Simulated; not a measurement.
# C3H9OSi: single point in a Gaussian basis

Wanted for C3H9OSi: a single point in a Gaussian basis.

Program: an electronic-structure code through its Python package. Level of theory: Hartree-Fock/cc-pVDZ. These are calculated values, not measurements.

**1. The structure**

Bond lengths: C1–C2 1.526 Å, C2–C3 1.527 Å, C3–O4 1.408 Å, O4–Si5 1.731 Å, C1–H6 1.111 Å, C1–H7 1.110 Å, C1–H8 1.110 Å, C2–H9 1.111 Å, C3–H10 1.115 Å, C3–H11 1.114 Å, Si5–H12 1.471 Å, Si5–H13 1.470 Å, Si5–H14 1.471 Å. Angles (14 of 22 angles, heavy atoms first): C1–C2–C3 112.2°, C2–C3–O4 109.3°, C3–O4–Si5 108.8°, C1–C2–H9 109.5°, C3–C2–H9 109.8°, C2–C1–H6 110.4°, C2–C1–H7 110.3°, C2–C1–H8 109.3°, C2–C3–H10 108.7°, C2–C3–H11 107.3°, O4–C3–H10 111.5°, O4–C3–H11 110.5°, O4–Si5–H12 109.9°, O4–Si5–H13 109.2°.

No structure file is read: the coordinates are typed or built in the script.

**2. The code**

Input file c3h9osi.py:

```python
"""Single point of C3H9OSi in a Gaussian basis."""

import warnings

import dft as az
from ase import Atoms


def main() -> None:
    warnings.simplefilter("ignore", az.DeckWarning)

    atoms = Atoms(["C", "C", "C", "O", "Si", "H", "H", "H", "H", "H", "H", "H", "H", "H"], positions=[
        (1.9827, 0.5993, 0.7863),
        (1.533, -0.4282, -0.2478),
        (0.0194, -0.6283, -0.2426),
        (-0.6083, 0.5599, -0.6625),
        (-2.323, 0.3224, -0.6387),
        (1.6972, 0.2705, 1.8082),
        (1.5236, 1.5875, 0.5735),
        (3.0863, 0.7065, 0.7398),
        (2.0408, -1.3974, -0.0523),
        (-0.299, -0.917, 0.7867),
        (-0.2082, -1.4601, -0.9482),
        (-2.7661, 0.0099, 0.7289),
        (-2.9889, 1.5537, -1.0883),
        (-2.6894, -0.7787, -1.543),
    ])
    molecule = az.Crystal.molecule_from_ase(atoms)

    setup = molecule.calculation().basis(gaussian="cc-pVDZ").functional("hf").spin("collinear", total=1)
    outcome = setup.run(threads=1)
    r = outcome.report

    for key in ("converged", "free_energy_ev", "reference_energy_ev", "n_frozen", "n_occupied", "n_virtual"):
        print(f"{key:22s} {r[key]}")

    state = r["mean_field"]["state"]
    print(f"mean field: {state['energy']['hartree']:.7f} Ha, <S^2> = {abs(state['spin_squared']):.4f}, stability: {state.get('stability', {}).get('kind')}")


if __name__ == "__main__":
    main()
```

**3. What the engine is handed**

The package turns the script's settings into the engine's input:

```yaml
crystal:
  periodic: [false, false, false]
  atoms:
    - { symbol: C, position_ang: [1.9827, 0.5993, 0.7863] }
    - { symbol: C, position_ang: [1.533, -0.4282, -0.2478] }
    - { symbol: C, position_ang: [0.0194, -0.6283, -0.2426] }
    - { symbol: O, position_ang: [-0.6083, 0.5599, -0.6625] }
    - { symbol: Si, position_ang: [-2.323, 0.3224, -0.6387] }
    - { symbol: H, position_ang: [1.6972, 0.2705, 1.8082] }
    - { symbol: H, position_ang: [1.5236, 1.5875, 0.5735] }
    - { symbol: H, position_ang: [3.0863, 0.7065, 0.7398] }
    - { symbol: H, position_ang: [2.0408, -1.3974, -0.0523] }
    - { symbol: H, position_ang: [-0.299, -0.917, 0.7867] }
    - { symbol: H, position_ang: [-0.2082, -1.4601, -0.9482] }
    - { symbol: H, position_ang: [-2.7661, 0.0099, 0.7289] }
    - { symbol: H, position_ang: [-2.9889, 1.5537, -1.0883] }
    - { symbol: H, position_ang: [-2.6894, -0.7787, -1.543] }
basis:
  gaussian:
    orbitals: cc-pVDZ
hamiltonian:
  xc: hf
magnetization:
  spin_polarized: true
  initial_magnetization: 1.0
```

**4. Launch**

The run is started by

```
$ python c3h9osi.py
```

Log:

```text
converged              True
free_energy_ev         -13132.43292175588
reference_energy_ev    -13132.43292175588
n_frozen               0
n_occupied             [25, 24]
n_virtual              [94, 95]
mean field: -482.6080084 Ha, <S^2> = 0.7594, stability: minimum
```

Run time: 2.8 s. Hardware: 1 thread of Arm Neoverse V2, shared host; peak memory 0.34 GiB.

Lines on the test bed's own set-up are left out of the output.

**5. What the engine kept of the run**

From the engine's report, whether the script printed it or not:

| item | value |
| --- | --- |
| SCF cycles in all | 14 |
| orbitals | 119 |
| total energy (eV) | -13132.43292 |

**6. What came out**

| quantity | value |
| --- | --- |
| total energy | -13132.4329 eV |
| <S²> of the mean field (pure state) | 0.759 (0.75) |

What this shows: The run converged in 14 cycles with 119 orbitals. The geometry is a force-field or estimated start, not a minimum of this method, and the basis set is short of its limit. The species is open-shell (spin multiplicity 2).
